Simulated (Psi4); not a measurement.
**C2F6O (SMILES FC(F)(F)OC(F)(F)F) at TPSSh/def2-SVP**

What is the vertical ionisation energy of C2F6O at TPSSh/def2-SVP? 

The results are computed with Psi4 1.11.

**1. The molecule**

The species is C2F6O (9 atoms), meant as a singlet with charge 0. As SMILES, `FC(F)(F)OC(F)(F)F`. Geometry: relaxed at PBE0-D4/def2-TZVP.

Bond lengths: F1–C2 1.316 Å, C2–F3 1.325 Å, C2–F4 1.324 Å, C2–O5 1.371 Å, O5–C6 1.371 Å, C6–F7 1.316 Å, C6–F8 1.324 Å, C6–F9 1.325 Å. Some angles: F1–C2–F3 109.4°, F1–C2–F4 108.9°, F1–C2–O5 106.5°, F3–C2–F4 108.3°, F3–C2–O5 112.3°, F4–C2–O5 111.4°, C2–O5–C6 120.1°, O5–C6–F7 106.5°, O5–C6–F8 111.4°, O5–C6–F9 112.3°.

**2. Energy and gradient at TPSSh/def2-SVP**

Contents of input.json:

```json
{
 "schema_name": "qcschema_input",
 "schema_version": 1,
 "molecule": {
  "schema_name": "qcschema_molecule",
  "schema_version": 2,
  "symbols": ["F", "C", "F", "F", "O", "C", "F", "F", "F"],
  "geometry": [3.92437535, -0.72661859, -1.88925369, 1.46975339, -0.81161847, -1.49492454, 0.30211052, 0.57315393, -3.22438299, 0.69424758, -3.17914295, -1.72917499, 1.07837221, 0.07857481, 0.90687957, -1.29058846, 0.82467648, 1.64559241, -1.25876547, 0.92052339, 4.13109249, -1.85213947, 3.09491786, 0.7555503, -3.06734675, -0.77444756, 0.89862146],
  "molecular_charge": 0,
  "molecular_multiplicity": 1,
  "fix_symmetry": "c1",
  "fix_com": true,
  "fix_orientation": true
 },
 "driver": "gradient",
 "model": {
  "method": "tpssh",
  "basis": "def2-SVP"
 },
 "keywords": {
  "puream": true,
  "e_convergence": 1e-09,
  "d_convergence": 1e-08,
  "scf_type": "pk",
  "dft_radial_points": 99,
  "dft_spherical_points": 590,
  "scf_properties": ["QUADRUPOLE", "MULLIKEN_CHARGES", "MAYER_INDICES"]
 }
}
```

Command:

```sh
$ psi4 --qcschema input.json -n 1 --memory 2200MB
```

stdout:

```text
Psi4 1.11 release

gradient() will perform analytic gradient computation.

   => Loading Basis Set <=

    Name: DEF2-SVP
    Role: ORBITAL
    Keyword: BASIS

         ---------------------------------------------------------
                                   SCF
                              RKS Reference
                        1 Threads,   2098 MiB Core
         ---------------------------------------------------------

  ==> Geometry <==

    Molecular point group: c1
    Full point group: C1

    Geometry (in Bohr), charge = 0, multiplicity = 1:

       Center              X                  Y                   Z               Mass
    ------------   -----------------  -----------------  -----------------  -----------------
         F            3.924375350000    -0.726618590000    -1.889253690000    18.998403162730
         C            1.469753390000    -0.811618470000    -1.494924540000    12.000000000000
         F            0.302110520000     0.573153930000    -3.224382990000    18.998403162730
         F            0.694247580000    -3.179142950000    -1.729174990000    18.998403162730
         O            1.078372210000     0.078574810000     0.906879570000    15.994914619570
         C           -1.290588460000     0.824676480000     1.645592410000    12.000000000000
         F           -1.258765470000     0.920523390000     4.131092490000    18.998403162730
         F           -1.852139470000     3.094917860000     0.755550300000    18.998403162730
         F           -3.067346750000    -0.774447560000     0.898621460000    18.998403162730

  Running in c1 symmetry.

  Rotational constants: A =      0.09930  B =      0.03990  C =      0.03942 [cm^-1]
  Rotational constants: A =   2976.88111  B =   1196.23069  C =   1181.91597 [MHz]
  Nuclear repulsion =  565.577163981826061

  Charge       = 0
  Multiplicity = 1
  Electrons    = 74
  Nalpha       = 37
  Nbeta        = 37

  ==> Algorithm <==

  SCF Algorithm Type is PK.
  DIIS enabled.
  MOM disabled.
  Fractional occupation disabled.
  Guess Type is SAD.
  Energy threshold   = 1.00e-09
  Density threshold  = 1.00e-08
  Integral threshold = 1.00e-12

  ==> Primary Basis <==

  Basis Set: DEF2-SVP
    Blend: DEF2-SVP
    Number of shells: 54
    Number of basis functions: 126
    Number of Cartesian functions: 135
    Spherical Harmonics?: true
    Max angular momentum: 2

  ==> DFT Potential <==

   => LibXC <=

    Version 7.1.2

   => Composite Functional: TPSSH <=

    TPSSh Hyb-GGA Exchange-Correlation Functional

    Deriv               =              1
    GGA                 =           TRUE
    Meta                =           TRUE

    Exchange Hybrid     =           TRUE
    MP2 Hybrid          =          FALSE

   => Exchange Functionals <=

    0.9000   Tao, Perdew, Staroverov & Scuseria

   => Exact (HF) Exchange <=

    0.1000               HF

   => Correlation Functionals <=

    1.0000   Tao, Perdew, Staroverov & Scuseria

   => LibXC Density Thresholds  <==

    XC_HYB_MGGA_XC_TPSSH:  1.00E-15

   => Molecular Quadrature <=

    Radial Scheme          =       TREUTLER
    Pruning Scheme         =           NONE
    Nuclear Scheme         =       TREUTLER

    Blocking Scheme        =         OCTREE
    BS radius alpha        =              1
    Pruning alpha          =              1
    Radial Points          =             99
    Spherical Points       =            590
    Total Points           =         495014
    Total Blocks           =           3571
    Max Points             =            256
    Max Functions          =            121
    Weights Tolerance      =       1.00E-15

  ==> Integral Setup <==

  Using in-core PK algorithm.
   Calculation information:
      Number of atoms:                   9
      Number of AO shells:              54
      Number of primitives:            108
      Number of atomic orbitals:       135
      Number of basis functions:       126

      Integral cutoff                 1.00e-12
      Number of threads:                 1

  Performing in-core PK
  Using 64024002 doubles for integral storage.
  We computed 847213 shell quartets total.
  Whereas there are 1103355 unique shell quartets.

  ==> DiskJK: Disk-Based J/K Matrices <==

    J tasked:                  Yes
    K tasked:                  Yes
    wK tasked:                  No
    Memory [MiB]:             1416
    Schwarz Cutoff:          1E-12

  Cached 4.8% of DFT collocation blocks in 0.160 [GiB].

  Minimum eigenvalue in the overlap matrix is 8.0983996473E-03.
  Reciprocal condition number of the overlap matrix is 1.8071132833E-03.
    Using symmetric orthogonalization.

  ==> Pre-Iterations <==

  SCF Guess: Superposition of Atomic Densities via on-the-fly atomic UHF (no occupation information).

   -------------------------
    Irrep   Nso     Nmo
   -------------------------
     A        126     126
   -------------------------
    Total     126     126
   -------------------------

  ==> Iterations <==

                        Total Energy        Delta E     RMS |[F,P]|

   @RKS iter SAD:  -749.91768440870999   -7.49918e+02   0.00000e+00
   @RKS iter   1:  -749.73316316068781    1.84521e-01   6.09723e-03 ADIIS/DIIS
   @RKS iter   2:  -749.52560083508547    2.07562e-01   8.73519e-03 ADIIS/DIIS
   @RKS iter   3:  -749.91616935776437   -3.90569e-01   4.23625e-04 ADIIS/DIIS
   @RKS iter   4:  -749.91716543738539   -9.96080e-04   1.53384e-04 ADIIS/DIIS
   @RKS iter   5:  -749.91725841963057   -9.29822e-05   7.11685e-05 DIIS
   @RKS iter   6:  -749.91728419604078   -2.57764e-05   5.83058e-06 DIIS
   @RKS iter   7:  -749.91728433152355   -1.35483e-07   1.95462e-06 DIIS
   @RKS iter   8:  -749.91728435092352   -1.94000e-08   4.58636e-07 DIIS
   @RKS iter   9:  -749.91728435211041   -1.18689e-09   3.99878e-08 DIIS
   @RKS iter  10:  -749.91728435212008   -9.66338e-12   1.01502e-08 DIIS
   @RKS iter  11:  -749.91728435211905    1.02318e-12   5.66255e-09 DIIS
  Energy and wave function converged.

  ==> Post-Iterations <==

   Electrons on quadrature grid:
      Ntotal   =   73.9999993489 ; deviation = -6.511e-07

    Orbital Energies [Eh]
    ---------------------

    Doubly Occupied:

       1A    -24.672410     2A    -24.672342     3A    -24.668484
       4A    -24.668457     5A    -24.666805     6A    -24.666722
       7A    -19.161999     8A    -10.452557     9A    -10.452539
      10A     -1.332015    11A     -1.315227    12A     -1.224889
      13A     -1.222583    14A     -1.219853    15A     -1.216981
      16A     -1.107728    17A     -0.766808    18A     -0.678634
      19A     -0.649158    20A     -0.626395    21A     -0.622527
      22A     -0.604629    23A     -0.598705    24A     -0.521060
      25A     -0.483973    26A     -0.480137    27A     -0.474330
      28A     -0.470831    29A     -0.453021    30A     -0.453010
      31A     -0.438487    32A     -0.428171    33A     -0.427090
      34A     -0.412832    35A     -0.412177    36A     -0.404855
      37A     -0.372657

    Virtual:

      38A      0.120451    39A      0.130445    40A      0.134247
      41A      0.153909    42A      0.181546    43A      0.185516
      44A      0.196563    45A      0.288879    46A      0.296584
      47A      0.344428    48A      0.389169    49A      0.404670
      50A      0.443369    51A      0.461422    52A      0.492922
      53A      0.605444    54A      0.877355    55A      0.923504
      56A      1.007386    57A      1.014661    58A      1.031877
      59A      1.044783    60A      1.062256    61A      1.069401
      62A      1.126351    63A      1.136660    64A      1.210125
      65A      1.211575    66A      1.260912    67A      1.287435
      68A      1.289442    69A      1.322032    70A      1.351252
      71A      1.390600    72A      1.400304    73A      1.412405
      74A      1.450957    75A      1.476717    76A      1.496238
      77A      1.520426    78A      1.571317    79A      1.636560
      80A      1.711439    81A      1.750084    82A      1.769321
      83A      1.794246    84A      1.859334    85A      1.868335
      86A      1.881903    87A      1.901429    88A      1.938628
      89A      1.941503    90A      2.038051    91A      2.152816
      92A      2.648100    93A      2.689843    94A      2.705975
      95A      2.957119    96A      2.958133    97A      2.979467
      98A      2.989618    99A      2.992676   100A      2.996578
     101A      2.999922   102A      3.002193   103A      3.002496
     104A      3.008822   105A      3.008921   106A      3.018143
     107A      3.018707   108A      3.028810   109A      3.051051
     110A      3.093444   111A      3.169134   112A      3.235941
     113A      3.260050   114A      3.260751   115A      3.404422
     116A      3.441343   117A      3.529366   118A      3.557694
     119A      3.574877   120A      3.622526   121A      3.695246
     122A      3.714349   123A      3.812405   124A      3.839181
     125A      3.847474   126A      3.856619

    Final Occupation by Irrep:
              A
    DOCC [    37 ]
    NA   [    37 ]
    NB   [    37 ]

  @RKS Final Energy:  -749.91728435211905

   => Energetics <=

    Nuclear Repulsion Energy =            565.5771639818260610
    One-Electron Energy =               -2165.1555000923863190
    Two-Electron Energy =                 924.0315789360745384
    DFT Exchange-Correlation Energy =     -74.3705271776333490
    Empirical Dispersion Energy =           0.0000000000000000
    VV10 Nonlocal Energy =                  0.0000000000000000
    Total Energy =                       -749.9172843521190543

Computation Completed

Properties will be evaluated at   0.000000,   0.000000,   0.000000 [a0]

Properties computed using the SCF density matrix

 Multipole Moments:

 ------------------------------------------------------------------------------------
     Multipole            Electronic (a.u.)      Nuclear  (a.u.)        Total (a.u.)
 ------------------------------------------------------------------------------------

 L = 1.  Multiply by 2.5417464519 to convert [e a0] to [Debye]
 Dipole X            :          1.5910827           -1.6156969           -0.0246142
 Dipole Y            :          0.1157783           -0.1175787           -0.0018004
 Dipole Z            :          1.3381851           -1.3588830           -0.0206979
 Magnitude           :                                                    0.0322103

 L = 2.  Multiply by 1.3450342976 to convert [e a0^2] to [Debye ang]
 Quadrupole XX       :       -340.2789179          305.8353507          -34.4435673
 Quadrupole XY       :         97.4952097          -97.4736339            0.0215758
 Quadrupole XZ       :        188.3732930         -188.6033163           -0.2300233
 Quadrupole YY       :       -240.3089387          205.9839962          -34.3249425
 Quadrupole YZ       :       -110.2496583          110.1971271           -0.0525313
 Quadrupole ZZ       :       -389.1958941          354.8385464          -34.3573477
 Traceless XX        :        -17.0176677           16.9493863           -0.0682814
 Traceless YY        :         82.9523116          -82.9019682            0.0503433
 Traceless ZZ        :        -65.9346439           65.9525820            0.0179381

 ------------------------------------------------------------------------------------
  Mulliken Charges: (a.u.)
   Center  Symbol    Alpha    Beta     Spin     Total
       1     F     4.56648  4.56648  0.00000 -0.13296
       2     C     2.70806  2.70806  0.00000  0.58389
       3     F     4.57689  4.57689  0.00000 -0.15379
       4     F     4.57295  4.57295  0.00000 -0.14590
       5     O     4.15124  4.15124  0.00000 -0.30249
       6     C     2.70805  2.70805  0.00000  0.58389
       7     F     4.56648  4.56648  0.00000 -0.13296
       8     F     4.57295  4.57295  0.00000 -0.14590
       9     F     4.57689  4.57689  0.00000 -0.15379

   Total alpha = 37.00000, Total beta = 37.00000, Total charge = -0.00000

  Mayer Bond Indices:

  Irrep: 1 Size: 9 x 9

                 1                   2                   3                   4                   5

    1     0.00000000000000     1.17509125269028     0.01299228261204     0.01270753003967    -0.00057059059236
    2     1.17509125269028     0.00000000000000     1.13672721706008     1.17105550957070     1.03956063071352
    3     0.01299228261204     1.13672721706008     0.00000000000000     0.01232590233348     0.00886006127546
    4     0.01270753003967     1.17105550957070     0.01232590233348     0.00000000000000     0.00774208983467
    5    -0.00057059059236     1.03956063071352     0.00886006127546     0.00774208983467     0.00000000000000
    6     0.01261582818275     0.03881199508454     0.02335411221567     0.00178027373782     1.03955543407076
    7     0.00114192546405     0.01261461094139     0.00057512205123     0.00021903807983    -0.00056938179841
    8     0.00021920333349     0.00177959426148     0.00187784064677     0.00035534605349     0.00774194721929
    9     0.00057499994016     0.02335637623230    -0.00021356455668     0.00187877637093     0.00886158078288

                 6                   7                   8                   9

    1     0.01261582818275     0.00114192546405     0.00021920333349     0.00057499994016
    2     0.03881199508454     0.01261461094139     0.00177959426148     0.02335637623230
    3     0.02335411221567     0.00057512205123     0.00187784064677    -0.00021356455668
    4     0.00178027373782     0.00021903807983     0.00035534605349     0.00187877637093
    5     1.03955543407076    -0.00056938179841     0.00774194721929     0.00886158078288
    6     0.00000000000000     1.17509146432655     1.17105393440111     1.13672113456295
    7     1.17509146432655     0.00000000000000     0.01270834226340     0.01299223901492
    8     1.17105393440111     0.01270834226340     0.00000000000000     0.01232618395994
    9     1.13672113456295     0.01299223901492     0.01232618395994     0.00000000000000

  Atomic Valences:

 #  #
 Irrep: 1
      1:    1.214772431670086
      2:    4.598997186554293
      3:    1.196498973638042
      4:    1.208064466020579
      5:    2.111181771505807
      6:    4.598984176582143
      7:    1.214773360342948
      8:    1.208062392138958
      9:    1.196497726307402

	total time  =        109 seconds =       1.82 minutes

         ------------------------------------------------------------
                                   SCF GRAD
         ------------------------------------------------------------

  ==> Geometry <==

    Molecular point group: c1
    Full point group: C1

    Geometry (in Bohr), charge = 0, multiplicity = 1:

       Center              X                  Y                   Z               Mass
    ------------   -----------------  -----------------  -----------------  -----------------
         F            3.924375350000    -0.726618590000    -1.889253690000    18.998403162730
         C            1.469753390000    -0.811618470000    -1.494924540000    12.000000000000
         F            0.302110520000     0.573153930000    -3.224382990000    18.998403162730
         F            0.694247580000    -3.179142950000    -1.729174990000    18.998403162730
         O            1.078372210000     0.078574810000     0.906879570000    15.994914619570
         C           -1.290588460000     0.824676480000     1.645592410000    12.000000000000
         F           -1.258765470000     0.920523390000     4.131092490000    18.998403162730
         F           -1.852139470000     3.094917860000     0.755550300000    18.998403162730
         F           -3.067346750000    -0.774447560000     0.898621460000    18.998403162730

  Nuclear repulsion =  565.577163981826061

  ==> Basis Set <==

  Basis Set: DEF2-SVP
    Blend: DEF2-SVP
    Number of shells: 54
    Number of basis functions: 126
    Number of Cartesian functions: 135
    Spherical Harmonics?: true
    Max angular momentum: 2

  ==> DirectJKGrad: Integral-Direct SCF Gradients <==

    Gradient:                    1
    J tasked:                  Yes
    K tasked:                  Yes
    wK tasked:                  No
    Integrals threads:           1
    Schwarz Cutoff:          1E-12

  ==> DFT Potential <==

   => LibXC <=

    Version 7.1.2

   => Composite Functional: TPSSH <=

    TPSSh Hyb-GGA Exchange-Correlation Functional

    Deriv               =              1
    GGA                 =           TRUE
    Meta                =           TRUE

    Exchange Hybrid     =           TRUE
    MP2 Hybrid          =          FALSE

   => Exchange Functionals <=

    0.9000   Tao, Perdew, Staroverov & Scuseria

   => Exact (HF) Exchange <=

    0.1000               HF

   => Correlation Functionals <=

    1.0000   Tao, Perdew, Staroverov & Scuseria

   => LibXC Density Thresholds  <==

    XC_HYB_MGGA_XC_TPSSH:  1.00E-15

   => Molecular Quadrature <=

    Radial Scheme          =       TREUTLER
    Pruning Scheme         =           NONE
    Nuclear Scheme         =       TREUTLER

    Blocking Scheme        =         OCTREE
    BS radius alpha        =              1
    Pruning alpha          =              1
    Radial Points          =             99
    Spherical Points       =            590
    Total Points           =         495014
    Total Blocks           =           3571
    Max Points             =            256
    Max Functions          =            121
    Weights Tolerance      =       1.00E-15

  -Total Gradient:
     Atom            X                  Y                   Z
    ------   -----------------  -----------------  -----------------
       1       -0.008470805590    -0.000539501107     0.001278098516
       2       -0.003594167747     0.001306208671     0.000177670648
       3        0.004761594268    -0.005505675115     0.005417527924
       4        0.003466510392     0.008072061552     0.000302252735
       5       -0.002846225556    -0.000208405863    -0.002399973012
       6       -0.000316263406    -0.001592516634    -0.003465560673
       7       -0.000213377009    -0.000093461140    -0.008577317415
       8        0.001562865499    -0.007701262940     0.003926310512
       9        0.005648947861     0.006262174926     0.003339975468

	total time  =         22 seconds =       0.37 minutes

    Psi4 run time: 0:02:11.47
```

It took 2.2 min on 1 thread of Intel Xeon Platinum 8259CL at 2.50GHz (Skylake/Cascade Lake), shared host; peak memory 0.89 GiB.

[end of part 1 of 2]
